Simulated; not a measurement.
# Alloy of WS2 and WSe2 (56 of 72 S sites exchanged), 108 atoms, part 2 of 2

unnamed code, PAW.

## (3) HSE06 single point

Contents of in.yaml:

```yaml
crystal:
  lattice:
    - [19.442243, 0.000344, 0.000000]
    - [-9.720823, 16.835320, 0.000000]
    - [0.000000, 0.000000, 18.000000]
  atoms:
    - { symbol: W, position: [0.053918, 0.110319, 0.497504] }
    - { symbol: W, position: [0.055756, 0.278291, 0.498310] }
    - { symbol: W, position: [0.056472, 0.446544, 0.499018] }
    - { symbol: W, position: [0.056308, 0.611726, 0.503325] }
    - { symbol: W, position: [0.055468, 0.776502, 0.505198] }
    - { symbol: W, position: [0.055987, 0.944240, 0.500743] }
    - { symbol: W, position: [0.223004, 0.112097, 0.497094] }
    - { symbol: W, position: [0.222956, 0.277349, 0.496438] }
    - { symbol: W, position: [0.223333, 0.446647, 0.496951] }
    - { symbol: W, position: [0.221704, 0.610715, 0.498389] }
    - { symbol: W, position: [0.222110, 0.778368, 0.503087] }
    - { symbol: W, position: [0.223195, 0.943781, 0.501603] }
    - { symbol: W, position: [0.390256, 0.111246, 0.496775] }
    - { symbol: W, position: [0.388193, 0.276318, 0.495709] }
    - { symbol: W, position: [0.389013, 0.445271, 0.497509] }
    - { symbol: W, position: [0.388900, 0.613850, 0.498443] }
    - { symbol: W, position: [0.390021, 0.776860, 0.499796] }
    - { symbol: W, position: [0.388366, 0.944412, 0.500388] }
    - { symbol: W, position: [0.554635, 0.108889, 0.499181] }
    - { symbol: W, position: [0.553946, 0.276690, 0.497615] }
    - { symbol: W, position: [0.555210, 0.444605, 0.499136] }
    - { symbol: W, position: [0.555774, 0.613239, 0.501016] }
    - { symbol: W, position: [0.554057, 0.777714, 0.500131] }
    - { symbol: W, position: [0.556267, 0.944473, 0.500117] }
    - { symbol: W, position: [0.721081, 0.109333, 0.501796] }
    - { symbol: W, position: [0.721735, 0.277239, 0.500641] }
    - { symbol: W, position: [0.722300, 0.444572, 0.501444] }
    - { symbol: W, position: [0.722339, 0.611435, 0.502428] }
    - { symbol: W, position: [0.720546, 0.777682, 0.501852] }
    - { symbol: W, position: [0.720618, 0.944492, 0.500741] }
    - { symbol: W, position: [0.887400, 0.109380, 0.499727] }
    - { symbol: W, position: [0.888689, 0.277738, 0.500503] }
    - { symbol: W, position: [0.889958, 0.446348, 0.502250] }
    - { symbol: W, position: [0.890716, 0.612054, 0.505188] }
    - { symbol: W, position: [0.889659, 0.777286, 0.503391] }
    - { symbol: W, position: [0.888848, 0.945234, 0.499847] }
    - { symbol: Se, position: [0.112359, 0.057875, 0.591743] }
    - { symbol: Se, position: [0.111969, 0.222092, 0.590689] }
    - { symbol: Se, position: [0.112897, 0.390656, 0.591434] }
    - { symbol: Se, position: [0.112481, 0.721669, 0.598961] }
    - { symbol: Se, position: [0.112432, 0.890615, 0.595834] }
    - { symbol: Se, position: [0.280297, 0.058665, 0.591804] }
    - { symbol: Se, position: [0.277403, 0.388825, 0.590271] }
    - { symbol: Se, position: [0.278586, 0.720362, 0.593741] }
    - { symbol: Se, position: [0.279611, 0.890240, 0.596892] }
    - { symbol: Se, position: [0.442228, 0.386560, 0.590770] }
    - { symbol: Se, position: [0.442278, 0.555939, 0.592287] }
    - { symbol: Se, position: [0.444784, 0.888389, 0.593463] }
    - { symbol: Se, position: [0.609458, 0.054337, 0.595578] }
    - { symbol: Se, position: [0.608275, 0.220672, 0.592375] }
    - { symbol: Se, position: [0.608631, 0.386797, 0.592687] }
    - { symbol: Se, position: [0.609270, 0.554794, 0.594141] }
    - { symbol: Se, position: [0.609323, 0.723436, 0.596186] }
    - { symbol: Se, position: [0.777614, 0.054653, 0.595919] }
    - { symbol: Se, position: [0.777476, 0.221871, 0.594255] }
    - { symbol: Se, position: [0.777269, 0.388196, 0.594699] }
    - { symbol: Se, position: [0.776810, 0.554760, 0.596308] }
    - { symbol: Se, position: [0.776998, 0.722728, 0.595764] }
    - { symbol: Se, position: [0.777708, 0.890132, 0.594135] }
    - { symbol: Se, position: [0.945157, 0.221566, 0.592726] }
    - { symbol: Se, position: [0.946228, 0.389591, 0.593868] }
    - { symbol: Se, position: [0.945994, 0.555329, 0.598702] }
    - { symbol: Se, position: [0.944598, 0.722814, 0.599718] }
    - { symbol: Se, position: [0.944959, 0.890961, 0.594611] }
    - { symbol: Se, position: [0.110009, 0.053684, 0.405214] }
    - { symbol: Se, position: [0.110246, 0.221989, 0.404221] }
    - { symbol: Se, position: [0.110627, 0.389940, 0.404807] }
    - { symbol: Se, position: [0.109665, 0.557914, 0.405011] }
    - { symbol: Se, position: [0.110648, 0.885472, 0.409109] }
    - { symbol: Se, position: [0.277031, 0.052733, 0.405290] }
    - { symbol: Se, position: [0.277431, 0.221542, 0.401245] }
    - { symbol: Se, position: [0.278215, 0.389859, 0.403706] }
    - { symbol: Se, position: [0.278790, 0.558073, 0.402799] }
    - { symbol: Se, position: [0.277349, 0.724192, 0.407093] }
    - { symbol: Se, position: [0.444564, 0.053220, 0.403607] }
    - { symbol: Se, position: [0.444798, 0.221551, 0.401571] }
    - { symbol: Se, position: [0.445347, 0.389980, 0.404225] }
    - { symbol: Se, position: [0.446162, 0.558800, 0.405706] }
    - { symbol: Se, position: [0.444446, 0.888754, 0.406725] }
    - { symbol: Se, position: [0.611498, 0.220894, 0.405922] }
    - { symbol: Se, position: [0.612555, 0.390136, 0.406124] }
    - { symbol: Se, position: [0.612318, 0.557941, 0.407581] }
    - { symbol: Se, position: [0.610700, 0.888624, 0.405009] }
    - { symbol: Se, position: [0.776638, 0.220307, 0.407604] }
    - { symbol: Se, position: [0.779055, 0.390100, 0.408153] }
    - { symbol: Se, position: [0.780907, 0.557697, 0.409732] }
    - { symbol: Se, position: [0.778467, 0.722759, 0.409303] }
    - { symbol: Se, position: [0.776115, 0.888222, 0.407480] }
    - { symbol: Se, position: [0.942038, 0.054394, 0.403818] }
    - { symbol: Se, position: [0.942700, 0.221267, 0.406321] }
    - { symbol: Se, position: [0.943571, 0.390046, 0.407309] }
    - { symbol: Se, position: [0.943988, 0.886802, 0.408066] }
    - { symbol: S, position: [0.112991, 0.555538, 0.584338] }
    - { symbol: S, position: [0.278645, 0.222670, 0.580446] }
    - { symbol: S, position: [0.277889, 0.556218, 0.581965] }
    - { symbol: S, position: [0.444155, 0.056227, 0.582723] }
    - { symbol: S, position: [0.443156, 0.221500, 0.580736] }
    - { symbol: S, position: [0.444108, 0.722117, 0.585413] }
    - { symbol: S, position: [0.609780, 0.888094, 0.584404] }
    - { symbol: S, position: [0.944829, 0.056019, 0.582989] }
    - { symbol: S, position: [0.110594, 0.722546, 0.419855] }
    - { symbol: S, position: [0.276795, 0.887382, 0.417652] }
    - { symbol: S, position: [0.445368, 0.723556, 0.413518] }
    - { symbol: S, position: [0.611926, 0.054813, 0.416272] }
    - { symbol: S, position: [0.610899, 0.723230, 0.416975] }
    - { symbol: S, position: [0.775953, 0.054779, 0.416737] }
    - { symbol: S, position: [0.945603, 0.558079, 0.419601] }
    - { symbol: S, position: [0.945640, 0.721582, 0.420600] }
kpoints:
  mp_grid: { grid: [1, 1, 1] }
hamiltonian:
  xc: hse06
scf:
  occupations: { method: fermi_dirac, width: 0.01 }
output:
  forces: true
  eigenvalues: true
  populations: true
  eigenstates: { kpoints: [[0, 0, 0]], e_range: [-6.0, 6.0], localisation: true }
```

What it wrote:

```text
Pseudopotentials: kind: paw
Functional definition: HSE06
  parameter a = 0.25
  parameter omega = 0.11/bohr
  exchange = pbe_x - a*pbe_x_sr(omega) + a*exact_x_sr(omega)
  correlation = pbe_c
Crystal: 108 atoms, lattice volume = 5891.755 Å³
Basis set: ecut = 420 eV, 115237 PW (Γ), exchange–correlation on 270×270×250 points (8 copies of the dense FFT grid, shifted against one another)
Bands: 898, of which v1, the nominal top of the filled ones, is band 748 counted from 1 (747 counted from 0)
Symmetry: 1 space group operations
Space group: P1 (ITA 1), of the structure as read, at distance tolerance 1.8e-4 Å
k-points: 1
Non-local potential: W, projectors of the file, l = 0: 3, l = 1: 2, l = 2: 2, l = 3: 1
Non-local potential: Se, projectors of the file, l = 0: 2, l = 1: 2, l = 2: 3, l = 3: 1
Non-local potential: S, projectors of the file, l = 0: 2, l = 1: 2, l = 2: 2
PAW form: soft (Blöchl's): semilocal exchange-correlation on the pseudo side does not see the compensation charge
PAW frozen core: W, regenerated for the run's functional, and the local potential with it (the file was generated under x = pbe(κ = 0.804, μ = 0.2195149727645171), c = pbe(β = 0.06672455060314922))
PAW frozen core: Se, regenerated for the run's functional, and the local potential with it (the file was generated under x = pbe(κ = 0.804, μ = 0.2195149727645171), c = pbe(β = 0.06672455060314922))
PAW frozen core: S, regenerated for the run's functional, and the local potential with it (the file was generated under x = pbe(κ = 0.804, μ = 0.2195149727645171), c = pbe(β = 0.06672455060314922))
PAW one-centre angular grid: W, 590 points (default); XC on 64 Gauss nodes
PAW one-centre angular grid: Se, 590 points (default); XC on 64 Gauss nodes
PAW one-centre angular grid: S, 110 points (default); XC on 64 Gauss nodes
Initial density: superposition of atomic densities (neutral atoms: chi_scale 0, normalization atom), corrected by the library's trained network
Initial wavefunctions: pseudopotential atomic-orbital guess
Functional: x = pbe(κ = 0.804, μ = 0.2195149727645171), c = pbe(β = 0.06672455060314922), warm-up for x = pbe(κ = 0.804, μ = 0.2195149727645171) + 0.25 (exact − pbe) at short range (hse, ω = 0.20786987370883472 Å⁻¹), c = pbe(β = 0.06672455060314922); HSE06 as pw.x's `hse` composes it (authors' and Libxc's form: `xc: wpbeh`)
SCF iter   1: F=—  HF=-694620.595302 eV  |F-HF|=—  |Δ(HF+E_count)|=         —  Δρ=3.70e-3  dr2=6.17e-1  ethr=1.77e-3  ⟨swp⟩=20.0  Hψ=3685  notcnv=1
preconditioner: auto → none  [insulator: Δε(μ)=1.737 eV  Ē_g=8.610 eV  σ=0.010 eV  W_gap=1.00  n_scr=996 (ndim 8)  ℏωp=12.3 eV  f_vac=0.629  D(μ)=0.00/eV (n_scr^D=0)]
SCF iter   2: F=—  HF=-694620.885470 eV  |F-HF|=—  |Δ(HF+E_count)|=   2.90e-1  Δρ=2.84e-3  dr2=1.63e0  ethr=4.12e-5  ⟨swp⟩=9.0  Hψ=2586  notcnv=0  defer=4
SCF iter   3: F=—  HF=-694620.813528 eV  |F-HF|=—  |Δ(HF+E_count)|=   7.19e-2  Δρ=1.91e-3  dr2=9.48e-1  ethr=4.12e-5  ⟨swp⟩=20.0  Hψ=2707  notcnv=1  defer=2
SCF iter   4: F=—  HF=-694620.785966 eV  |F-HF|=—  |Δ(HF+E_count)|=   2.76e-2  Δρ=1.32e-3  dr2=3.62e-1  ethr=4.12e-5  ⟨swp⟩=6.0  Hψ=2087  notcnv=0  defer=7
iter 5 solved again at ethr=2.28e-6 eV; its pass at ethr=2.42e-5 eV (dr2=3.41e-2 eV) is discarded
SCF iter   5: F=—  HF=-694620.752233 eV  |F-HF|=—  |Δ(HF+E_count)|=   3.37e-2  Δρ=6.30e-4  dr2=2.98e-2  ethr=2.28e-6  ⟨swp⟩=11.0  Hψ=4003  notcnv=0  defer=6
eigensolver tolerance schedule: the retry pair's looser diagonalisation over-reported the residual by 0.14 of it (diagonalisation noise at 0.16 of the residual, at the tolerance the schedule requests for it); recorded, not acted on — ethr = c·dr2/N_el stays at c = 1.0e-1
SCF iter   6: F=—  HF=-694620.762735 eV  |F-HF|=—  |Δ(HF+E_count)|=   1.05e-2  Δρ=4.45e-4  dr2=4.02e-2  ethr=1.99e-6  ⟨swp⟩=12.0  Hψ=2425  notcnv=0  defer=4
SCF iter   7: F=—  HF=-694620.760856 eV  |F-HF|=—  |Δ(HF+E_count)|=   1.88e-3  Δρ=1.23e-4  dr2=1.26e-3  ethr=1.99e-6  ⟨swp⟩=10.0  Hψ=2008  notcnv=0  defer=4
SCF iter   8: F=—  HF=-694620.761270 eV  |F-HF|=—  |Δ(HF+E_count)|=   4.15e-4  Δρ=7.29e-5  dr2=6.96e-4  ethr=8.41e-8  ⟨swp⟩=12.0  Hψ=2267  notcnv=0  defer=5
SCF iter   9: F=-694620.761161 eV  HF=-694620.761283 eV  |F-HF|=1.21e-4  |Δ(HF+E_count)|=   1.23e-5  Δρ=3.77e-5  dr2=1.67e-4  ethr=4.65e-8  ⟨swp⟩=6.0  Hψ=1807  notcnv=0  defer=4
SCF 1 stopped early in 9 iterations: F = -694620.761161 eV  dr2 = 1.67e-4
Initial density: handed on by an earlier stage of this run
Initial wavefunctions: those handed on with the density
Functional: x = pbe(κ = 0.804, μ = 0.2195149727645171) + 0.25 (exact − pbe) at short range (hse, ω = 0.20786987370883472 Å⁻¹), c = pbe(β = 0.06672455060314922); HSE06 as pw.x's `hse` composes it (authors' and Libxc's form: `xc: wpbeh`)
Exchange kernel: α = 0.2500, screened, ω = 0.2079 Å⁻¹, Wigner–Seitz truncation, v(0) = 1043.3711 eV·Å³, q-mesh 1×1×1, nearest image of the exchange supercell L = 18.00 Å, pair-density grid 81×81×80, without the augmentation charges, whose exchange is taken in its separable form (sized by the pseudopotential files, 120×120×125 at the most), smooth part of the exact exchange by density-matrix convol [...]
Frozen-core exchange: fock
[... 1 line left out ...]
preconditioner: auto → none  [insulator: Δε(μ)=2.227 eV  Ē_g=9.956 eV  σ=0.010 eV  W_gap=1.00  n_scr=996 (ndim 8)  ℏωp=12.3 eV  f_vac=0.629  D(μ)=0.00/eV (n_scr^D=0)]
[... 7 lines left out ...]
hybrid outer 1: dexx = +3.338e-1 eV, tail = 1.73e-3 eV
[... from here the SCF cycle lines were not kept, up to the last twenty ...]
preconditioner: auto → none  [insulator: Δε(μ)=2.229 eV  Ē_g=9.903 eV  σ=0.010 eV  W_gap=1.00  n_scr=996 (ndim 8)  ℏωp=12.3 eV  f_vac=0.630  D(μ)=0.00/eV (n_scr^D=0)]
[... 4 lines left out ...]
SCF iter   6: F=—  HF=-694749.017882 eV  |F-HF|=—  |Δ(HF+E_count)|=   8.61e-7  Δρ=3.06e-6  dr2=1.69e-6  ethr=4.89e-10  ⟨swp⟩=6.0  Hψ=1791  notcnv=0  defer=3
SCF iter   7: F=—  HF=-694749.017883 eV  |F-HF|=—  |Δ(HF+E_count)|=   1.27e-6  Δρ=3.20e-6  dr2=2.93e-6  ethr=9.19e-11  ⟨swp⟩=6.0  Hψ=2274  notcnv=0  defer=23
SCF iter   8: F=—  HF=-694749.017883 eV  |F-HF|=—  |Δ(HF+E_count)|=   2.81e-7  Δρ=1.26e-6  dr2=5.88e-7  ethr=9.19e-11  ⟨swp⟩=6.0  Hψ=1819  notcnv=0  defer=11
SCF iter   9: F=—  HF=-694749.017883 eV  |F-HF|=—  |Δ(HF+E_count)|=   5.12e-8  Δρ=5.83e-7  dr2=6.74e-8  ethr=3.04e-11  ⟨swp⟩=6.0  Hψ=1758  notcnv=0  defer=12
SCF iter  10: F=—  HF=-694749.017883 eV  |F-HF|=—  |Δ(HF+E_count)|=   5.12e-9  Δρ=4.27e-7  dr2=1.49e-8  ethr=1.56e-11 (applied; sched 3.87e-12)  ⟨swp⟩=4.0  Hψ=1702  notcnv=0  defer=12
SCF iter  11: F=—  HF=-694749.017883 eV  |F-HF|=—  |Δ(HF+E_count)|=   4.31e-8  Δρ=4.05e-7  dr2=3.92e-8  ethr=1.54e-11 (applied; sched 1.00e-12)  ⟨swp⟩=20.0  Hψ=1697  notcnv=1
SCF iter  12: F=-694749.017883 eV  HF=-694749.017883 eV  |F-HF|=6.17e-9  |Δ(HF+E_count)|=   3.26e-9  Δρ=1.73e-7  dr2=6.42e-9  ethr=1.54e-11 (applied; sched 1.00e-12)  ⟨swp⟩=5.0  Hψ=1650  notcnv=0
SCF 3 converged in 12 iterations: F = -694749.017883 eV  dr2 = 6.42e-9
  Residual-converged pass: ⟨swp⟩=3.0  Hψ=1713  notcnv=0  max |occ|·‖R‖ = 2.5e-6 eV (tolerance 2.7e-6 eV)  dr2=7.32e-9  dr2_onsite=1.74e-10  max |Δocc| = 0.0e0
hybrid outer 2: dexx = +2.537e-5 eV, tail = 7.14e-7 eV, Δε = 3.48e-3 eV (about 1.14e-4 eV left of the loop's levels), ΔF = 9.68e-3 eV/Å (tail 1.47e-3)
SCF iter   1: F=—  HF=-694749.017885 eV  |F-HF|=—  |Δ(HF+E_count)|=         —  Δρ=4.58e-7  dr2=2.04e-8  ethr=2.39e-10  ⟨swp⟩=20.0  Hψ=2265  notcnv=7
SCF iter   2: F=—  HF=-694749.017885 eV  |F-HF|=—  |Δ(HF+E_count)|=   3.26e-9  Δρ=3.55e-7  dr2=3.83e-8  ethr=1.55e-11 (applied; sched 1.34e-12)  ⟨swp⟩=5.0  Hψ=1704  notcnv=0  defer=3
SCF iter   3: F=-694749.017885 eV  HF=-694749.017885 eV  |F-HF|=3.38e-9  |Δ(HF+E_count)|=  9.31e-10  Δρ=2.20e-7  dr2=4.50e-9  ethr=1.55e-11 (applied; sched 1.34e-12)  ⟨swp⟩=4.0  Hψ=1655  notcnv=0  defer=3
SCF 4 converged in 3 iterations: F = -694749.017885 eV  dr2 = 4.50e-9
  Residual-converged pass: ⟨swp⟩=2.0  Hψ=2823  notcnv=0  max |occ|·‖R‖ = 2.7e-6 eV (tolerance 2.7e-6 eV)  dr2=5.63e-9  dr2_onsite=3.79e-10  max |Δocc| = 0.0e0
hybrid outer 3: dexx = +4.891e-9 eV, tail = 1.02e-8 eV, Δε = 7.23e-5 eV (about 1.97e-5 eV left of the loop's levels), ΔF = 1.50e-4 eV/Å (tail 3.21e-4)
NSCF: frozen V_eff on 1 k-points
hybrid SCF converged: 3 outer / 25 inner (+9 warm-up), last move |dexx| = 4.89e-9 eV, tail = 1.02e-8 eV
Stability not checked: this state was not tested for a lower state beside it, because the functional holds exact exchange (a hybrid, or Hartree-Fock), whose exchange loop this test does not read (fock_operator; see scf.lower_state_search)
Free energy (F): -694749.017885 eV
Harris-Foulkes:  -694749.017885 eV  (|F-HF|=3.38e-9)
Internal energy: -694749.017885 eV  (E = F + TS)
E sigma→0 (E₀):  -694749.017885 eV
Fermi energy:    1.888972 eV
--- Per-component energies (eV) ---
  E_band       = -45893.430719
  E_kinetic    = 24557.276109
  E_local      = -1128005.784387  (includes V_loc(G=0)·N_el)
  E_nonlocal   = -32864.193235
  E_hartree    = 551060.364236
  E_xc         = -13609.059828
  E_vxc        = -12390.192560  (∫ρ·V_xc dr)
  E_exx        = -5472.886116  (= α·E_x^exact, valence–valence)
  E_paw        = -422842.715537  (= ΣΔE_a)
  E_vpaw       = 11634.568198  (= ΣTr[D̂ρ^β])
  E_aug_tail   = -0.035916  (compensation charges beyond the density's cutoff)
  E_ewald      = 332594.707554
  E_core_change = -166.690621  (= ΣΔE_core)
  E_smearing   = -0.000000  (= −TS)
  E_closure    = -0.000143  (closes the sum)
  Σ components = -694749.017885   (vs F -694749.017885, Δ=0.00e0)
--- Forces (eV/Å), atoms counted from 1 ---
  atom   1  W      0.01245811     0.01244965    -0.01336617
  atom   2  W      0.00669416    -0.00540846     0.00091815
[... 42 atoms left out ...]
  atom  45  Se    -0.00039216     0.00541019    -0.12540274
[... 3 atoms left out ...]
  atom  49  Se     0.00870551    -0.00611107    -0.12322757
[... 13 atoms left out ...]
  atom  63  Se     0.00360684    -0.00353290    -0.12334592
[... 7 atoms left out ...]
  atom  71  Se     0.00436755     0.00144578     0.12609139
[... 1 atom left out ...]
  atom  73  Se    -0.00418586     0.00562734     0.12444681
[... 1 atom left out ...]
  atom  75  Se    -0.00460914    -0.00370464     0.12314878
  atom  76  Se    -0.00066781     0.00091947     0.12658708
[... 12 atoms left out ...]
  atom  89  Se    -0.00356294    -0.00564042     0.12449028
[... 19 atoms left out ...]
  max |Σ_I F_I| component: 3.32e-5 eV/Å
--- Band table (eV) ---
  k-point 0: bands = [... 736 lower levels ..., "0.1492", "0.1509", "0.1555", "0.1613", "0.1698", "0.1745", "0.1795", "0.1876", "0.1948", "0.3997", "0.7734", "0.7738", "3.0024", "3.0070", "3.0494", "3.0600", "3.0615", "3.0771", "3.0883", "3.0891", "3.5195", "3.5238", "3.5351", "3.5397", ... 138 higher levels ...]
--- Löwdin populations: 108 sites ---
  site symbol       q [e]
     0      W     13.5651
     1      W     13.5818
[... 106 atoms left out ...]
  spilling = 0.005745 (of n_electrons = 1496.000000)
```

Run time: 5.1 min. Hardware: 1 × data-centre GPU with 11 threads, shared host; peak host memory 22 GiB.

At the Γ point alone the filled levels end at 0.774 eV and the empty ones begin at 3.002 eV, a spacing of 2.23 eV.

Frontier states and how far they spread:

| level (eV) | spin | filling | atoms sharing it | main element | its share | largest atom |
| --- | --- | --- | --- | --- | --- | --- |
| 0.00 | both | 2.00 | 64.0 | W | 0.72 | – |
| 0.00 | both | 2.00 | 64.3 | W | 0.72 | – |
| 2.23 | both | 0.00 | 38.3 | W | 0.81 | – |
| 2.23 | both | 0.00 | 37.0 | W | 0.82 | – |
| 2.28 | both | 0.00 | 74.9 | W | 0.51 | – |
| 2.29 | both | 0.00 | 83.3 | W | 0.50 | – |
| 2.29 | both | 0.00 | 78.2 | W | 0.52 | – |
| 2.30 | both | 0.00 | 74.6 | W | 0.51 | – |

On these atoms HSE06 leaves forces up to 0.13 eV/Å (on Se76), as they were relaxed at another level of theory (and may have been on other k points).

Planar mean of the electrostatic potential energy along c, from the vacuum level:

```tsv
z (Å)	v (eV)
0.00	0.00
0.29	0.00
0.58	0.00
0.86	0.00
1.15	0.00
1.58	0.00
1.87	0.00
2.16	0.00
2.45	0.00
2.74	0.00
3.02	0.00
3.31	0.00
3.60	0.00
3.89	0.00
4.18	0.00
4.61	-0.01
4.90	-0.03
5.18	-0.08
5.47	-0.19
5.76	-0.45
6.05	-1.10
6.34	-2.74
6.62	-6.09
6.91	-8.80
7.20	-10.35
7.63	-11.19
7.92	-11.43
8.21	-12.21
8.50	-16.51
8.78	-20.96
9.07	-22.02
9.36	-19.07
9.65	-14.03
9.94	-11.52
10.22	-11.36
10.66	-10.75
10.94	-9.76
11.23	-7.64
11.52	-4.36
11.81	-1.73
12.10	-0.71
12.38	-0.29
12.67	-0.12
12.96	-0.05
13.25	-0.02
13.68	-0.01
13.97	0.00
14.26	0.00
14.54	0.00
14.83	0.00
15.12	0.00
15.41	0.00
15.70	0.00
15.98	0.00
16.27	0.00
16.70	0.00
16.99	0.00
17.28	0.00
17.57	0.00
17.86	0.00
```

The top filled level lies 5.56 eV and the lowest empty level 3.33 eV below the vacuum level.

## (4) What came out

The summary covers parts 1 to 2. Changes of volume or cell count from the first structure of part 1.

```
             level           time  top filled to lowest empty (eV)  top filled below vacuum (eV)
PBEsol, relaxation     17 s (GPU)                             1.72                          5.24
             HSE06  5.1 min (GPU)                             2.23                          5.56
```

```
     quantity                                                                          value
   relaxation                                               5 recorded steps, 3.89 eV gained
largest shift                                                 0.22 Å (S107 and others alike)
 relaxed cell  a = 19.442 Å, b = 19.440 Å, c = 18.000 Å, α = 90.00°, β = 90.00°, γ = 120.00°
```

**Reading.** The relaxation lowers the energy by 3.89 eV; the largest shift is 0.22 Å (S107 and others alike), while the volume changes by -0.2 %. At the same k points, PBEsol gives a spacing 0.51 eV smaller than the 2.23 eV of HSE06. No spin–orbit coupling is included; with elements this heavy it would shift the edges. With one k point the spacing samples only the states that fold onto it, so it can exceed the gap over the zone.
